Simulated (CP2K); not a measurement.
**GFN1-xTB run of C2H7OPSi (SMILES C=CO[SiH2]P)**

Aim: the energy change on altering one bond length of C2H7OPSi at GFN1-xTB, from 2 runs. 

Program for the calculation: CP2K 2026.2.

1 further run of the same task is left out (set aside as unsound or not needed).

## Step 1: The structure to begin with

C2H7OPSi: 12 atoms, total charge 0, spin state singlet. As SMILES, `C=CO[SiH2]P`. The coordinates come from a GFN2-xTB relaxation. This is one conformer, not always the lowest.

Bond lengths: C1–C2 1.320 Å, C2–O3 1.346 Å, O3–Si4 1.629 Å, Si4–P5 2.246 Å, C1–H6 1.077 Å, C1–H7 1.073 Å, C2–H8 1.084 Å, Si4–H9 1.466 Å, Si4–H10 1.458 Å, P5–H11 1.385 Å, P5–H12 1.382 Å. Some angles: C1–C2–O3 126.2°, C2–O3–Si4 133.2°, O3–Si4–P5 110.8°, C1–C2–H8 122.3°, O3–C2–H8 111.5°, C2–C1–H6 121.5°, C2–C1–H7 120.8°, O3–Si4–H9 111.8°, O3–Si4–H10 98.0°, P5–Si4–H9 106.3°.

## Step 2: Energy and gradient at GFN1-xTB

job.py

```python
import numpy as np
from ase import Atoms
from ase.calculators.cp2k import CP2K

atoms = Atoms(['C', 'C', 'O', 'Si', 'P', 'H', 'H', 'H', 'H', 'H', 'H', 'H'],
              positions=[(-1.676560, -0.099360, 1.123390),
                         (-0.470510, 0.021330, 1.646650),
                         (0.695380, -0.225350, 1.021920),
                         (1.078770, -0.601480, -0.515540),
                         (0.110830, 0.827260, -1.952520),
                         (-1.818830, -0.416240, 0.104240),
                         (-2.552440, 0.120770, 1.703460),
                         (-0.312320, 0.339570, 2.670980),
                         (0.604150, -1.939480, -0.882450),
                         (2.528880, -0.531270, -0.384680),
                         (0.832390, 1.935670, -1.540150),
                         (0.980230, 0.568570, -2.995300)])
atoms.set_cell([21.1, 19.9, 21.7])
atoms.center()
template = """
&FORCE_EVAL
    METHOD QUICKSTEP
    &DFT
        CHARGE 0
        MULTIPLICITY 1
        &QS
            METHOD XTB
            EPS_DEFAULT 1.0E-10
            &XTB
                GFN_TYPE TBLITE
                &TBLITE
                    METHOD GFN1
                &END TBLITE
                CHECK_ATOMIC_CHARGES F
            &END XTB
        &END QS
        ! isolated system
        &POISSON
            PERIODIC NONE
            POISSON_SOLVER ANALYTIC
        &END POISSON
        &SCF
            SCF_GUESS ATOMIC
            EPS_SCF 1.0E-06
            MAX_SCF 150
            ADDED_MOS 8
            &DIAGONALIZATION
                ALGORITHM STANDARD
            &END DIAGONALIZATION
            &MIXING
                METHOD DIRECT_P_MIXING
                ALPHA 0.4
            &END MIXING
            &SMEAR ON
                METHOD FERMI_DIRAC
                ELECTRONIC_TEMPERATURE [K] 300
            &END SMEAR
        &END SCF
        ! extra output
        &PRINT
            &MOMENTS
                PERIODIC F
                REFERENCE COM
                MAX_MOMENT 1
            &END MOMENTS
            &MO ON
                ENERGIES T
                OCCUPATION_NUMBERS T
                NDIGITS 6
                &EACH
                    QS_SCF 0
                &END EACH
                ADD_LAST NUMERIC
            &END MO
            &HIRSHFELD OFF
            &END HIRSHFELD
        &END PRINT
    &END DFT
    &SUBSYS
    &END SUBSYS
&END FORCE_EVAL
"""
calculator = CP2K(command="cp2k.psmp -s", label="job", inp=template, basis_set=None, basis_set_file=None, potential_file=None, pseudo_potential=None, xc=None, cutoff=None, max_scf=None, charge=None, uks=False,
            force_eval_method=None, print_level="LOW", poisson_solver=None, stress_tensor=False)
atoms.calc = calculator
e = atoms.get_potential_energy()
f = atoms.get_forces()
print(f"energy = {e:.6f} eV")
print("forces (eV/angstrom):")
for s, v in zip(atoms.get_chemical_symbols(), f):
    print(f"{s:2s} {v[0]:10.5f} {v[1]:10.5f} {v[2]:10.5f}")
```

On the command line:

```bash
OMP_NUM_THREADS=1 python job.py
```

What it wrote:

```text
energy = -469.403159 eV
forces (eV/angstrom):
C     0.11598   -0.02189   -0.05297
C    -0.21869    0.24747    0.97866
O    -0.29979   -0.27633   -0.62722
Si    0.51153    0.23551   -0.78602
P    -0.03970   -0.34158    0.34119
H    -0.07513   -0.06735   -0.16424
H    -0.17183    0.03561    0.08411
H    -0.11966    0.10845    0.30621
H     0.19094    0.10558    0.21545
H    -0.09077   -0.22500   -0.08408
H     0.09446    0.22036    0.06871
H     0.10266   -0.02083   -0.27981
```

job.out, cut to the lines that bear on the results:

```text
CP2K| version string:                                       CP2K version 2026.2
[...]
 GLOBAL| Method name                                                        CP2K
[...]
 GLOBAL| Run type                                                   ENERGY_FORCE
[...]
 *** WARNING in qs_kind_types.F:2330 :: Information provided in the input ***
 *** file regarding BASIS for KIND <C> will be ignored!                   ***
 *** WARNING in qs_kind_types.F:2330 :: Information provided in the input ***
 *** file regarding BASIS for KIND <O> will be ignored!                   ***
 *** WARNING in qs_kind_types.F:2330 :: Information provided in the input ***
 *** file regarding BASIS for KIND <Si> will be ignored!                  ***
 *** WARNING in qs_kind_types.F:2330 :: Information provided in the input ***
 *** file regarding BASIS for KIND <P> will be ignored!                   ***
 *** WARNING in qs_kind_types.F:2330 :: Information provided in the input ***
 *** file regarding BASIS for KIND <H> will be ignored!                   ***
[...]
                             - Atoms:                                         12
[...]
                             - Spherical basis functions:                     44
[...]
 Number of electrons:                                                         30
[...]
  *** SCF run converged in    13 steps ***
[...]
  Fermi energy:                                                -0.26510246440860
[...]
 TB_DIPOLE| Moment [Debye]         -0.51210877       0.45339727      -0.40158475
 TB_DIPOLE| Derivative [a.u.]       0.00000000       0.00000000       0.00000000
[...]
 ENERGY| Total FORCE_EVAL ( QS ) energy [hartree]            -17.250249435155563
[...]
```

Run time: 1.5 s. Hardware: 1 thread of Intel Xeon 6975P-C (Granite Rapids), shared host; peak memory 0.19 GiB.

## Step 3: The distorted shape, same level

job.py

```python
import numpy as np
from ase import Atoms
from ase.calculators.cp2k import CP2K

atoms = Atoms(['C', 'C', 'O', 'Si', 'P', 'H', 'H', 'H', 'H', 'H', 'H', 'H'],
              positions=[(-1.724022, -0.233159, 1.086699),
                         (-0.517972, -0.112469, 1.609959),
                         (0.647918, -0.359149, 0.985229),
                         (1.031308, -0.735279, -0.552231),
                         (0.063368, 0.693461, -1.989211),
                         (-1.866292, -0.550039, 0.067549),
                         (-2.599902, -0.013029, 1.666769),
                         (-0.359782, 0.205771, 2.634289),
                         (0.604150, -1.939480, -0.882450),
                         (2.481418, -0.665069, -0.421371),
                         (0.784928, 1.801871, -1.576841),
                         (0.932768, 0.434771, -3.031991)])
atoms.set_cell([21.1, 19.7, 21.7])
atoms.center()
template = """
&FORCE_EVAL
  METHOD Quickstep
  &DFT
    CHARGE 0
    MULTIPLICITY 1
    # Quickstep
    &QS
      METHOD XTB
      EPS_DEFAULT 1.0E-10
      &XTB
        GFN_TYPE TBLITE
        &TBLITE
          METHOD GFN1
        &END TBLITE
        CHECK_ATOMIC_CHARGES F
      &END XTB
    &END QS
    # cluster boundary conditions
    &POISSON
      PERIODIC NONE
      POISSON_SOLVER ANALYTIC
    &END POISSON
    &SCF
      SCF_GUESS ATOMIC
      EPS_SCF 1.0E-06
      MAX_SCF 150
      ADDED_MOS 8
      &DIAGONALIZATION
        ALGORITHM STANDARD
      &END DIAGONALIZATION
      &MIXING
        METHOD DIRECT_P_MIXING
        ALPHA 0.4
      &END MIXING
      &SMEAR ON
        METHOD FERMI_DIRAC
        ELECTRONIC_TEMPERATURE [K] 300
      &END SMEAR
    &END SCF
    # extra output
    &PRINT
      &MOMENTS
        PERIODIC F
        REFERENCE COM
        MAX_MOMENT 1
      &END MOMENTS
      &MO ON
        ENERGIES T
        OCCUPATION_NUMBERS T
        NDIGITS 6
        &EACH
          QS_SCF 0
        &END EACH
        ADD_LAST NUMERIC
      &END MO
      &HIRSHFELD OFF
      &END HIRSHFELD
    &END PRINT
  &END DFT
  &SUBSYS
  &END SUBSYS
&END FORCE_EVAL
"""
calc = CP2K(command="cp2k.psmp -s", label="calc", inp=template, basis_set=None, basis_set_file=None, potential_file=None, pseudo_potential=None, xc=None, cutoff=None, max_scf=None, charge=None, uks=False,
            force_eval_method=None, print_level="LOW", poisson_solver=None, stress_tensor=False)
atoms.calc = calc
print("E / eV:", round(atoms.get_potential_energy(), 6))
forces = atoms.get_forces()
print(np.array2string(forces, precision=5, suppress_small=True))
print("largest force / (eV/A): %.4f" % np.linalg.norm(forces, axis=1).max())
```

On the command line:

```bash
OMP_NUM_THREADS=1 python job.py
```

What it wrote:

```text
E / eV: -469.201157
[[ 0.11352 -0.02293 -0.05442]
 [-0.2143   0.24847  0.9865 ]
 [-0.30712 -0.21143 -0.55932]
 [ 1.66296  3.418    0.04174]
 [-0.0019  -0.28488  0.36379]
 [-0.07546 -0.06599 -0.16547]
 [-0.17149  0.03563  0.08368]
 [-0.12129  0.10764  0.30698]
 [-1.00761 -3.29566 -0.69218]
 [-0.05913 -0.14797 -0.07942]
 [ 0.079    0.23973  0.04954]
 [ 0.10283 -0.0206  -0.28144]]
largest force / (eV/A): 3.8013
```

calc.out, cut to the lines that bear on the results:

```text
CP2K| version string:                                       CP2K version 2026.2
[...]
 GLOBAL| Method name                                                        CP2K
[...]
 GLOBAL| Run type                                                   ENERGY_FORCE
[...]
 *** WARNING in qs_kind_types.F:2330 :: Information provided in the input ***
 *** file regarding BASIS for KIND <C> will be ignored!                   ***
 *** WARNING in qs_kind_types.F:2330 :: Information provided in the input ***
 *** file regarding BASIS for KIND <O> will be ignored!                   ***
 *** WARNING in qs_kind_types.F:2330 :: Information provided in the input ***
 *** file regarding BASIS for KIND <Si> will be ignored!                  ***
 *** WARNING in qs_kind_types.F:2330 :: Information provided in the input ***
 *** file regarding BASIS for KIND <P> will be ignored!                   ***
 *** WARNING in qs_kind_types.F:2330 :: Information provided in the input ***
 *** file regarding BASIS for KIND <H> will be ignored!                   ***
[...]
                             - Atoms:                                         12
[...]
                             - Spherical basis functions:                     44
[...]
 Number of electrons:                                                         30
[...]
  *** SCF run converged in    13 steps ***
[...]
  Fermi energy:                                                -0.26502889662223
[...]
 TB_DIPOLE| Moment [Debye]         -0.57434333       0.30700983      -0.44027080
 TB_DIPOLE| Derivative [a.u.]       0.00000000       0.00000000       0.00000000
[...]
 ENERGY| Total FORCE_EVAL ( QS ) energy [hartree]            -17.242825996907566
[...]
```

Run time: 1.3 s. Hardware: 1 thread of Intel Xeon 6975P-C (Granite Rapids), shared host; peak memory 0.19 GiB.

## Step 4: Outcome

Level: GFN1-xTB.

| quantity | value |
| --- | --- |
| first shape: total energy | -17.25025 Eh |
| first shape: dipole moment (from atomic charges alone) | 0.79 D |
| first shape: HOMO energy | -10.66 eV |
| first shape: LUMO energy | -6.32 eV |
| first shape: HOMO–LUMO gap | 4.35 eV |
| distorted shape: total energy | -17.24283 Eh |
| distorted shape: dipole moment (from atomic charges alone) | 0.79 D |
| distorted shape: HOMO energy | -10.66 eV |
| distorted shape: LUMO energy | -6.32 eV |
| distorted shape: HOMO–LUMO gap | 4.35 eV |
| energy change with the Si4–H9 bond shortened from 1.466 to 1.320 Å | 0.202 eV |

**Reading.** With the Si4–H9 bond shortened from 1.466 to 1.320 Å the energy rises by 0.20 eV (4.7 kcal/mol). The first shape isn't relaxed at this level, so the change isn't measured from a minimum. The dipole (first shape) comes from point charges on the atoms alone, without atomic dipoles, so it is partial. The dipole (distorted shape) comes from point charges on the atoms alone, without atomic dipoles, so it is partial.
